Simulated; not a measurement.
# AlBSb2: how the settings move a single-point run

How sensitive is a single-point run of AlBSb2 to its settings? A reference run comes first, then five runs with altered input. The cell is built on a prototype (ordering on zincblende) and needn't be the phase found in nature.

Computed with an electronic-structure code (reference: DFT, PBEsol, plane waves, PAW, unless a step's input says otherwise).

2 further runs of the same task are left out: 1 for a known fault of the program, 1 that didn't finish.

## 1. The starting structure

The structure is tetragonal, space group P-4m2 (No. 115). Conventional cell: a = 4.006 Å, b = 4.006 Å, c = 5.880 Å, α = 90.00°, β = 90.00°, γ = 90.00°. B (site symmetry -4m2) is surrounded by 4 Sb at 2.37 Å. Sb (site symmetry 2mm) has 2 B at 2.37 Å and 2 Al at 2.61 Å as nearest neighbours. Around Al (site symmetry -4m2) lie 4 Sb at 2.61 Å.

Structure file:

```
CELL_PARAMETERS angstrom
4.00648 0.00000 0.00000
0.00000 4.00648 0.00000
0.00000 0.00000 5.88007
ATOMIC_POSITIONS crystal
B 0.00000 0.00000 0.00000
Sb 0.00000 0.50000 0.21485
Al 0.50000 0.50000 0.50000
Sb 0.50000 0.00000 0.78515
```

## 2. The reference run

Input file input.yaml:

```yaml
crystal:
  lattice:
    - [4.0064825949, 0.0, 0.0]
    - [0.0, 4.0064825949, 0.0]
    - [0.0, 0.0, 5.8800653373]
  atoms:
    - { symbol: B, position: [0.0, 0.0, 0.0] }
    - { symbol: Sb, position: [0.0, 0.5, 0.21484764] }
    - { symbol: Al, position: [0.5, 0.5, 0.5] }
    - { symbol: Sb, position: [0.5, 0.0, 0.78515236] }
kpoints:
  mp_grid: { grid: [4, 4, 4] }
hamiltonian:
  xc: pbesol
scf:
  occupations: { method: fermi_dirac, width: 0.02 }
  n_extra_bands: 5
output:
  forces: true
  stress: true
  eigenvalues: true
```

The run is started by

```console
dft run input.yaml --threads 4 --pin off --max-ram 3686MiB --backend cpu --events-out ev --progress --plain --runs-dir out
```

## 3. Changed: occupations.method methfessel_paxton, occupations.width 0.5

input.yaml, as its differences from that of step 2:

```diff
@@ -15,3 +15,3 @@
 scf:
-  occupations: { method: fermi_dirac, width: 0.02 }
+  occupations: { method: methfessel_paxton, width: 0.5 }
   n_extra_bands: 5
```

## 4. Changing settings: preconditioner none

input.yaml, as its differences from that of step 2:

```diff
@@ -17,2 +17,3 @@
   n_extra_bands: 5
+  mixing: { preconditioner: none }
 output:
```

## 5. Variant: ecutwfc 600

input.yaml, as its differences from that of step 2:

```diff
@@ -21 +21,3 @@
   eigenvalues: true
+basis:
+  ecutwfc: 600
```

## 6. Variant: ecutwfc 250

input.yaml, as its differences from that of step 2:

```diff
@@ -21 +21,3 @@
   eigenvalues: true
+basis:
+  ecutwfc: 250
```

## 7. Variant: occupations.method gaussian, occupations.width 0.05

input.yaml, as its differences from that of step 2:

```diff
@@ -15,3 +15,3 @@
 scf:
-  occupations: { method: fermi_dirac, width: 0.02 }
+  occupations: { method: gaussian, width: 0.05 }
   n_extra_bands: 5
```

What does the calculation give? Wanted: for each run, ending; energy change; pressure; gap; force.

As calculated:

| run | ending | energy change | pressure (GPa) | gap (eV) | force (eV/Å) | cycles | time |
| --- | --- | --- | --- | --- | --- | --- | --- |
| reference | converged | 0 | -0.9 | 0.00 | 0.21 | 7 | 1.2 s |
| 1: occupations.method methfessel_paxton, occupations.width 0.5 | converged | -0.6 meV/atom (σ→0) | -0.9 | 0.00 | 0.17 | 8 | 1.3 s |
| 2: preconditioner none | converged | 0.0 meV/atom | -0.9 | 0.00 | 0.21 | 8 | 1.9 s |
| 3: ecutwfc 600 | converged | -1.2 meV/atom | -0.9 | 0.00 | 0.21 | 7 | 2.4 s |
| 4: ecutwfc 250 | converged | +636.8 meV/atom | -0.6 | 0.00 | 0.21 | 7 | 0.97 s |
| 5: occupations.method gaussian, occupations.width 0.05 | converged | 0.0 meV/atom (σ→0) | -0.9 | 0.00 | 0.21 | 7 | 1.3 s |

Residual by cycle in the longest SCF loop of each run; runs are numbered as in the table. The quantity is the density residual dr2, in eV.

| cycle | reference | run 1 | run 2 | run 3 | run 4 | run 5 |
| --- | --- | --- | --- | --- | --- | --- |
| 1 | 0.0768 | 0.0768 | 0.0768 | 0.0768 | 0.148 | 0.0766 |
| 2 | 0.0141 | 0.0158 | 0.0625 | 0.0141 | 0.0128 | 0.0142 |
| 3 | 4.5e-4 | 0.00118 | 9.4e-4 | 4.5e-4 | 7.2e-4 | 4.5e-4 |
| 4 | 1.1e-4 | 3.6e-4 | 1.3e-4 | 1.1e-4 | 9.0e-5 | 1.1e-4 |
| 5 | 6.2e-6 | 2.9e-5 | 1.5e-5 | 6.2e-6 | 9.8e-6 | 6.3e-6 |
| 6 | 2.3e-7 | 1.8e-6 | 3.2e-6 | 2.1e-7 | 5.9e-7 | 2.4e-7 |
| 7 | 1.3e-8 | 1.9e-7 | 3.4e-7 | 1.2e-8 | 2.5e-8 | 1.4e-8 |
| 8 | - | 2.1e-8 | 7.5e-10 | - | - | - |

What this shows: Run 4 ran under the cutoff that the potentials recommend, as the log warns, so basis error is mixed into its values, and swamps them where the cutoff is far short. Of the variants the dearest is «ecutwfc 600» (2.4 s), the cheapest «ecutwfc 250» (0.97 s), on a shared host.

Cost: 7 timed runs behind this (inputs of 4 atoms; 1 unconverged or failed) lasted 0.97 to 66 s of wall time each (median 1.3 s), on 4 threads of Arm Neoverse V1. Of these: PBEsol single point, 1.2 s. The machines were shared, and the program was a development build.
